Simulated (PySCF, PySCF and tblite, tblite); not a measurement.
**C5H9NO: a path driven as rotation about a bond, and NMR exchange**

Aim: the barrier and rate of rotation about a bond in C5H9NO (`CC(=O)/C=C(/C)N`), and what it does to NMR lines.

Programs: PySCF 2.14.0 with density-fitted response routines of our own, and tblite 0.8.0. All values are computed, except where a source is named. Atoms count from 0 throughout.

## (1) The molecule as given

16 atoms, charge 0, multiplicity 1; geometry from: force field or distance geometry start.

Bonds of the start (Å): C0–C1 1.49, C0–H7 1.09, C0–H8 1.09, C0–H9 1.11, C1–C3 1.50, C1–O2 1.24, C3–C4 1.35, C3–H10 1.07, C4–C5 1.51, C4–N6 1.37, C5–H11 1.09, C5–H12 1.09, C5–H13 1.10, N6–H14 1.01, N6–H15 1.03.

## (2) GFN2-xTB relaxation, start minimum

Job settings and geometry (Å):

```
{"job": {"xc": "GFN2-xTB", "basis": "xTB", "kind": "relax"}, "charge": 0, "multiplicity": 1}
C     -2.624000     0.722300     0.140100
C     -1.459200    -0.206900     0.104500
O     -1.597100    -1.433400     0.035100
C     -0.098800     0.419000     0.139600
C      1.024900    -0.275500     0.433700
C      2.354100     0.432500     0.414600
N      1.066300    -1.614900     0.740900
H     -2.991500     0.882100    -0.873400
H     -2.353100     1.686000     0.579100
H     -3.427200     0.289300     0.763800
H     -0.067100     1.472400    -0.065000
H      3.017000    -0.018000    -0.330200
H      2.259000     1.500200     0.193200
H      2.843100     0.348500     1.395500
H      1.864100    -2.100800     0.360600
H      0.181900    -2.093700     0.523100
```

Run with:

```console
$ OMP_NUM_THREADS=1 python ens_run.py task.json out
```

This one command runs the whole study; its stages follow in the order run.

Log:

```text
step      E/eV     max force
  0    -605.60302    1.843
  1    -605.67341    0.770
  2    -605.69208    0.566
  3    -605.71444    0.473
  4    -605.73754    0.412
  5    -605.74701    0.362
  6    -605.76508    0.296
  7    -605.77691    0.343
  8    -605.78514    0.203
  9    -605.79363    0.244
 10    -605.80068    0.257
 11    -605.80638    0.209
 12    -605.81011    0.237
 13    -605.81409    0.190
 14    -605.81789    0.152
 15    -605.82132    0.177
 16    -605.82384    0.165
 17    -605.82756    0.204
 18    -605.83051    0.199
 19    -605.83265    0.132
 20    -605.83392    0.157
 21    -605.83476    0.100
 22    -605.83564    0.056
 23    -605.83595    0.044
 24    -605.83619    0.043
 25    -605.83639    0.037
 26    -605.83664    0.043
 27    -605.83686    0.040
 28    -605.83707    0.039
 29    -605.83732    0.047
 30    -605.83765    0.059
 31    -605.83806    0.060
 32    -605.83849    0.057
 33    -605.83887    0.047
 34    -605.83919    0.040
 35    -605.83947    0.045
 36    -605.83970    0.038
 37    -605.83990    0.034
 38    -605.84004    0.025
 39    -605.84013    0.018
 40    -605.84021    0.021
 41    -605.84029    0.028
 42    -605.84040    0.033
 43    -605.84053    0.030
 44    -605.84070    0.037
 45    -605.84093    0.042
 46    -605.84126    0.065
 47    -605.84171    0.084
 48    -605.84225    0.077
 49    -605.84279    0.057
 50    -605.84329    0.074
 51    -605.84381    0.080
 52    -605.84440    0.073
 53    -605.84505    0.073
 54    -605.84563    0.067
 55    -605.84502    0.184
 56    -605.84622    0.035
 57    -605.84640    0.030
 58    -605.84680    0.028
 59    -605.84691    0.025
 60    -605.84712    0.032
 61    -605.84720    0.024
 62    -605.84729    0.024
 63    -605.84749    0.038
 64    -605.84767    0.049
 65    -605.84791    0.051
 66    -605.84807    0.035
 67    -605.84827    0.031
 68    -605.84845    0.031
 69    -605.84872    0.037
 70    -605.84894    0.034
 71    -605.84915    0.032
 72    -605.84930    0.039
 73    -605.84947    0.031
 74    -605.84969    0.040
 75    -605.84996    0.035
 76    -605.85012    0.049
 77    -605.85030    0.023
 78    -605.85038    0.022
 79    -605.85049    0.016
 80    -605.85055    0.021
 81    -605.85069    0.023
 82    -605.85081    0.032
 83    -605.85097    0.033
 84    -605.85116    0.035
 85    -605.85139    0.033
 86    -605.85161    0.030
 87    -605.85182    0.030
 88    -605.85197    0.026
 89    -605.85207    0.019
 90    -605.85212    0.026
 91    -605.85220    0.024
 92    -605.85227    0.024
 93    -605.85236    0.026
 94    -605.85243    0.026
 95    -605.85255    0.025
 96    -605.85266    0.021
 97    -605.85276    0.014
 98    -605.85280    0.011
 99    -605.85282    0.013
100    -605.85284    0.010
101    -605.85287    0.012
102    -605.85288    0.010
103    -605.85289    0.006
104    -605.85290    0.005
105    -605.85290    0.004
106    -605.85290    0.002
```

The energy fell by 0.250 eV, and the atoms moved 0.29 Å (root mean square).

## (3) Relaxed scan, rotation

Job settings and geometry (Å):

```
{"job": {"xc": "GFN2-xTB", "basis": "xTB", "coordinate": [["t", [0, 1, 3, 4], 0.25], ["t", [0, 1, 3, 10], 0.25], ["t", [2, 1, 3, 4], 0.25], ["t", [2, 1, 3, 10], 0.25]], "kind": "drive"}, "charge": 0, "multiplicity": 1}
C     -2.613594     0.711870     0.100734
C     -1.424399    -0.209821     0.270016
O     -1.587121    -1.419834     0.438240
C     -0.141645     0.426626     0.218793
C      1.032401    -0.261344     0.353957
C      2.366081     0.418771     0.298468
N      1.037850    -1.587421     0.544836
H     -2.550790     1.223508    -0.857386
H     -2.613359     1.461845     0.889006
H     -3.535806     0.138994     0.146146
H     -0.112629     1.492735     0.067182
H      2.970503    -0.008462    -0.500932
H      2.252930     1.483596     0.121916
H      2.897835     0.272684     1.238130
H      1.892430    -2.102847     0.645535
H      0.121715    -2.031957     0.580626
```

Log:

```text
point  coordinate     E/eV
  0    -75.700     -605.81375
  1    -61.300     -605.69486
  2    -46.300     -605.54081
  3    -31.000     -605.41741
  4    -15.600     -605.32178
  5     -0.100     -605.27675
  6     15.300     -605.28644
  7     30.400     -605.32744
  8     45.500     -605.38194
  9     60.300     -605.44372
 10     75.100     -605.47226
 11     89.900     -605.47580
```

The highest point is number 5, 12.4 kcal/mol above the first.

## (4) Nudged elastic band, leg 1

Changed since step 3:

```diff
@@ -1,2 +1,2 @@
-{"job": {"xc": "GFN2-xTB", "basis": "xTB", "coordinate": [["t", [0, 1, 3, 4], 0.25], ["t", [0, 1, 3, 10], 0.25], ["t", [2, 1, 3, 4], 0.25], ["t", [2, 1, 3, 10], 0.25]], "kind": "drive"}, "charge": 0, "multiplicity": 1}
+{"job": {"xc": "GFN2-xTB", "basis": "xTB", "kind": "neb"}, "charge": 0, "multiplicity": 1}
 C     -2.613594     0.711870     0.100734
```

Log:

```text
image   E - E0 / eV
  0       0.0000
  1       0.1681
  2       0.4570
  3       0.5759
  4       0.4752
  5       0.3987
  6       0.3750
```

The highest point is number 3, 13.3 kcal/mol above the first.

## (5) Saddle search, leg 1

Job settings and geometry (Å):

```
{"job": {"xc": "GFN2-xTB", "basis": "xTB", "kind": "saddle"}, "charge": 0, "multiplicity": 1}
C     -2.305890     0.295208    -0.509992
C     -1.506157     0.087023     0.756375
O     -1.984274    -0.385399     1.758877
C     -0.099818     0.563097     0.659671
C      0.896231    -0.117778     0.086041
C      2.292545     0.421993    -0.009665
N      0.716014    -1.354132    -0.518545
H     -1.735154    -0.034986    -1.373895
H     -2.487952     1.363876    -0.618001
H     -3.260319    -0.222436    -0.456069
H      0.090781     1.519975     1.117673
H      2.675910     0.274730    -1.017960
H      2.314152     1.481435     0.225181
H      2.951426    -0.099730     0.684816
H      1.543960    -1.928146    -0.563641
H     -0.101453    -1.864729    -0.220865
```

Log:

```text
step      E/eV     max force
  0    -605.27705   0.0441
  1    -605.27597   0.1859
  2    -605.27707   0.0567
  3    -605.27678   0.0419
  4    -605.27649   0.0711
  5    -605.27676   0.0281
  6    -605.27667   0.0704
  7    -605.27689   0.0201
  8    -605.27692   0.0120
  9    -605.27693   0.0020
lowest wavenumbers (cm-1): -97.4 110.9 119.8 130.1 143.7 333.5
```

Point group C1; 1 imaginary mode, 97i cm⁻¹, carried by O2, C0, N6. Steps downhill from it reached both ends.

## (6) Shieldings, start: CAM-B3LYP/pcSseg-1 in benzene

Job settings and geometry (Å):

```
{"job": {"kind": "nmr", "xc": "CAM-B3LYP", "basis": "pcSseg-1", "solvent": "benzene", "pop": false}, "charge": 0, "multiplicity": 1}
C     -2.613594     0.711870     0.100734
C     -1.424399    -0.209821     0.270016
O     -1.587121    -1.419834     0.438240
C     -0.141645     0.426626     0.218793
C      1.032401    -0.261344     0.353957
C      2.366081     0.418771     0.298468
N      1.037850    -1.587421     0.544836
H     -2.550790     1.223508    -0.857386
H     -2.613359     1.461845     0.889006
H     -3.535806     0.138994     0.146146
H     -0.112629     1.492735     0.067182
H      2.970503    -0.008462    -0.500932
H      2.252930     1.483596     0.121916
H      2.897835     0.272684     1.238130
H      1.892430    -2.102847     0.645535
H      0.121715    -2.031957     0.580626
```

Log:

```text
coarse grid: 13160 points
cycle   1  E = -325.5358190890  dE =  1.198e+00  |g| = 8.435e-01  |ddm| = 3.546e+00
cycle   2  E = -325.3710863636  dE =  1.647e-01  |g| = 1.301e+00  |ddm| = 1.925e+00
cycle   3  E = -325.6755075367  dE = -3.044e-01  |g| = 1.258e-01  |ddm| = 1.341e+00
cycle   4  E = -325.6787703168  dE = -3.263e-03  |g| = 4.492e-02  |ddm| = 1.183e-01
cycle   5  E = -325.6792295002  dE = -4.592e-04  |g| = 9.229e-03  |ddm| = 4.361e-02
cycle   6  E = -325.6792534939  dE = -2.399e-05  |g| = 3.822e-03  |ddm| = 1.210e-02
cycle   7  E = -325.6792591987  dE = -5.705e-06  |g| = 1.267e-03  |ddm| = 6.349e-03
final grid: 126592 points
cycle   8  E = -325.7443683916  dE = -3.236e-05  |g| = 5.501e-03  |ddm| = 2.183e-02
cycle   9  E = -325.7443663663  dE =  2.025e-06  |g| = 6.829e-03  |ddm| = 8.880e-03
cycle  10  E = -325.7443751614  dE = -8.795e-06  |g| = 1.065e-03  |ddm| = 5.211e-03
cycle  11  E = -325.7443753727  dE = -2.113e-07  |g| = 2.253e-04  |ddm| = 8.806e-04
cycle  12  E = -325.7443753908  dE = -1.812e-08  |g| = 1.406e-04  |ddm| = 4.091e-04
cycle  13  E = -325.7443753960  dE = -5.154e-09  |g| = 2.848e-05  |ddm| = 1.410e-04
cycle  14  E = -325.7443753966  dE = -6.424e-10  |g| = 1.217e-05  |ddm| = 9.680e-05
converged SCF energy = -325.7443753966

GIAO shielding tensors (ppm)
atom      isotropic    diamagn.    paramagn.     s11        s22        s33       span
  0 C      152.416     250.125     -97.709    124.555    142.035    190.657     66.102
  1 C      -22.295     247.129    -269.424   -104.128    -64.723    101.965    206.093
  2 O     -174.259     406.684    -580.942   -591.391   -272.306    340.921    932.312
  3 C       87.825     260.243    -172.417     -8.914    131.299    141.090    150.004
  4 C       13.545     254.107    -240.561    -85.194    -15.628    141.458    226.652
  5 C      162.159     246.600     -84.441    140.221    155.326    190.931     50.710
  6 N      154.073     323.337    -169.264     49.426    199.940    212.853    163.427
  7 H       29.374      29.992      -0.619     26.064     29.141     32.916      6.852
  8 H       29.369      29.309       0.060     26.080     29.098     32.930      6.850
  9 H       30.080      28.386       1.694     26.686     28.651     34.902      8.216
 10 H       26.752      36.609      -9.856     23.924     24.176     32.158      8.234
 11 H       29.717      28.639       1.078     26.027     27.936     35.190      9.163
 12 H       30.098      30.146      -0.048     25.673     29.424     35.196      9.523
 13 H       29.680      27.880       1.800     26.044     27.820     35.175      9.131
 14 H       27.121      31.651      -4.530     22.357     25.354     33.653     11.296
 15 H       21.014      33.866     -12.852     10.363     21.021     31.659     21.296
```

Wall time 21 s (1 thread of AMD EPYC 7B13, shared host); peak memory 0.89 GiB.

This run: HOMO -7.44 eV, LUMO 0.55 eV; dipole 3.98 D.

## (7) Shieldings, saddle of leg 1: CAM-B3LYP/pcSseg-1 in benzene

Job settings and geometry (Å):

```
{"job": {"kind": "nmr", "xc": "CAM-B3LYP", "basis": "pcSseg-1", "solvent": "benzene", "pop": false}, "charge": 0, "multiplicity": 1}
C     -2.328152     0.309815    -0.509239
C     -1.498630     0.066879     0.730038
O     -1.934396    -0.489614     1.708651
C     -0.104240     0.582317     0.630447
C      0.904464    -0.110663     0.097784
C      2.300700     0.426870    -0.001156
N      0.727282    -1.360498    -0.481557
H     -1.815058    -0.108041    -1.372656
H     -2.422830     1.382451    -0.666087
H     -3.315663    -0.132475    -0.404893
H      0.057561     1.565951     1.039805
H      2.640696     0.384314    -1.034782
H      2.345273     1.454821     0.343652
H      2.980473    -0.173024     0.604115
H      1.554466    -1.936361    -0.509958
H     -0.091945    -1.862743    -0.174164
```

Log:

```text
coarse grid: 13160 points
cycle   1  E = -325.5019741852  dE =  1.143e+00  |g| = 8.563e-01  |ddm| = 3.519e+00
cycle   2  E = -325.3428508705  dE =  1.591e-01  |g| = 1.320e+00  |ddm| = 1.782e+00
cycle   3  E = -325.6474187653  dE = -3.046e-01  |g| = 1.236e-01  |ddm| = 1.203e+00
cycle   4  E = -325.6505143174  dE = -3.096e-03  |g| = 4.769e-02  |ddm| = 1.151e-01
cycle   5  E = -325.6509999882  dE = -4.857e-04  |g| = 1.255e-02  |ddm| = 4.688e-02
cycle   6  E = -325.6510340131  dE = -3.402e-05  |g| = 4.169e-03  |ddm| = 1.328e-02
cycle   7  E = -325.6510385404  dE = -4.527e-06  |g| = 1.228e-03  |ddm| = 5.462e-03
final grid: 126592 points
cycle   8  E = -325.7174403532  dE = -2.988e-05  |g| = 5.281e-03  |ddm| = 2.003e-02
cycle   9  E = -325.7174386584  dE =  1.695e-06  |g| = 6.330e-03  |ddm| = 7.864e-03
cycle  10  E = -325.7174462838  dE = -7.625e-06  |g| = 9.857e-04  |ddm| = 4.620e-03
cycle  11  E = -325.7174464496  dE = -1.658e-07  |g| = 2.017e-04  |ddm| = 7.064e-04
cycle  12  E = -325.7174464559  dE = -6.303e-09  |g| = 1.121e-04  |ddm| = 2.859e-04
cycle  13  E = -325.7174464589  dE = -2.990e-09  |g| = 1.366e-05  |ddm| = 9.786e-05
cycle  14  E = -325.7174464589  dE = -8.231e-11  |g| = 5.877e-06  |ddm| = 3.456e-05
converged SCF energy = -325.7174464589

GIAO shielding tensors (ppm)
atom      isotropic    diamagn.    paramagn.     s11        s22        s33       span
  0 C      149.312     251.847    -102.535    127.693    129.782    190.462     62.769
  1 C      -36.582     248.141    -284.722   -119.317    -89.480     99.053    218.370
  2 O     -362.367     400.957    -763.324   -989.662   -426.412    328.973   1318.634
  3 C       77.244     261.800    -184.556     -3.725    110.735    124.722    128.447
  4 C       32.888     254.565    -221.677    -78.084     31.833    144.914    222.998
  5 C      162.381     246.045     -83.664    141.997    155.406    189.741     47.744
  6 N      190.533     321.515    -130.981    149.096    181.809    240.694     91.598
  7 H       29.012      31.582      -2.570     26.063     30.010     30.964      4.901
  8 H       29.303      29.554      -0.251     26.256     29.036     32.616      6.359
  9 H       29.881      28.895       0.987     26.798     27.732     35.115      8.317
 10 H       27.082      34.457      -7.374     25.768     26.404     29.075      3.306
 11 H       29.831      28.890       0.941     26.256     28.007     35.231      8.975
 12 H       30.073      29.735       0.338     26.178     28.911     35.129      8.952
 13 H       29.888      28.281       1.607     26.267     27.802     35.596      9.330
 14 H       28.920      32.010      -3.090     22.991     27.072     36.698     13.707
 15 H       28.621      34.392      -5.771     21.894     28.329     35.639     13.745
```

It took 21 s on 1 thread of AMD EPYC 7B13, shared host; peak memory 0.91 GiB.

This run: HOMO -7.44 eV, LUMO 0.85 eV; dipole 3.56 D.

## (8) Shieldings, end: CAM-B3LYP/pcSseg-1 in benzene

Job settings and geometry (Å):

```
{"job": {"kind": "nmr", "xc": "CAM-B3LYP", "basis": "pcSseg-1", "solvent": "benzene", "pop": false}, "charge": 0, "multiplicity": 1}
C     -2.250089    -0.138538    -0.072713
C     -1.504148     0.722624     0.933315
O     -2.132395     1.435088     1.698817
C     -0.055943     0.710220     0.966745
C      0.857815    -0.034882     0.300371
C      2.325487     0.192027     0.522587
N      0.597236    -0.996611    -0.626479
H     -1.878656     0.034046    -1.080366
H     -3.305266     0.123399    -0.032405
H     -2.153443    -1.192261     0.188303
H      0.335380     1.436561     1.665448
H      2.817220     0.399629    -0.427046
H      2.497166     1.026054     1.194264
H      2.782755    -0.699696     0.951937
H      1.356773    -1.589320    -0.913321
H     -0.329337    -1.370428    -0.713046
```

Log:

```text
coarse grid: 13160 points
cycle   1  E = -325.5018539442  dE =  1.191e+00  |g| = 8.806e-01  |ddm| = 3.560e+00
cycle   2  E = -325.2871283016  dE =  2.147e-01  |g| = 1.422e+00  |ddm| = 2.633e+00
cycle   3  E = -325.6601630979  dE = -3.730e-01  |g| = 1.211e-01  |ddm| = 1.887e+00
cycle   4  E = -325.6632977926  dE = -3.135e-03  |g| = 5.027e-02  |ddm| = 1.244e-01
cycle   5  E = -325.6638935708  dE = -5.958e-04  |g| = 9.975e-03  |ddm| = 5.592e-02
cycle   6  E = -325.6639233698  dE = -2.980e-05  |g| = 4.820e-03  |ddm| = 1.765e-02
cycle   7  E = -325.6639314732  dE = -8.103e-06  |g| = 1.639e-03  |ddm| = 9.169e-03
final grid: 126592 points
cycle   8  E = -325.7299391456  dE = -2.936e-05  |g| = 5.559e-03  |ddm| = 1.751e-02
cycle   9  E = -325.7299362073  dE =  2.938e-06  |g| = 7.118e-03  |ddm| = 9.578e-03
cycle  10  E = -325.7299460272  dE = -9.820e-06  |g| = 1.064e-03  |ddm| = 6.451e-03
cycle  11  E = -325.7299462321  dE = -2.049e-07  |g| = 2.059e-04  |ddm| = 8.597e-04
cycle  12  E = -325.7299462432  dE = -1.110e-08  |g| = 1.326e-04  |ddm| = 3.859e-04
cycle  13  E = -325.7299462476  dE = -4.354e-09  |g| = 2.446e-05  |ddm| = 1.406e-04
cycle  14  E = -325.7299462479  dE = -3.737e-10  |g| = 9.903e-06  |ddm| = 8.991e-05
converged SCF energy = -325.7299462479

GIAO shielding tensors (ppm)
atom      isotropic    diamagn.    paramagn.     s11        s22        s33       span
  0 C      151.754     253.287    -101.533    130.611    141.656    182.996     52.385
  1 C      -17.363     246.603    -263.967    -96.575    -58.181    102.666    199.241
  2 O     -268.864     399.339    -668.204   -770.549   -325.507    289.462   1060.011
  3 C       77.219     255.325    -178.106      8.828    105.764    117.065    108.237
  4 C       20.877     254.317    -233.440    -90.837      8.453    145.014    235.851
  5 C      158.934     246.545     -87.611    132.316    154.483    190.003     57.687
  6 N      167.632     324.148    -156.516    108.942    185.903    208.050     99.108
  7 H       29.409      32.446      -3.036     25.888     30.610     31.729      5.841
  8 H       29.570      28.618       0.952     26.126     28.015     34.571      8.444
  9 H       29.638      31.422      -1.784     26.382     29.983     32.549      6.167
 10 H       26.875      34.048      -7.173     23.411     26.241     30.974      7.562
 11 H       29.650      28.850       0.800     25.966     28.162     34.821      8.855
 12 H       29.946      29.440       0.506     25.506     29.078     35.254      9.748
 13 H       29.634      28.269       1.365     26.112     27.864     34.926      8.814
 14 H       27.613      32.665      -5.052     22.036     26.738     34.064     12.028
 15 H       27.074      35.706      -8.633     19.519     26.809     34.893     15.374
```

It took 21 s on 1 thread of AMD EPYC 7B13, shared host; peak memory 0.9 GiB.

In short: HOMO -7.59 eV, LUMO 0.46 eV; dipole 6.84 D.

[end of part 1 of 2]
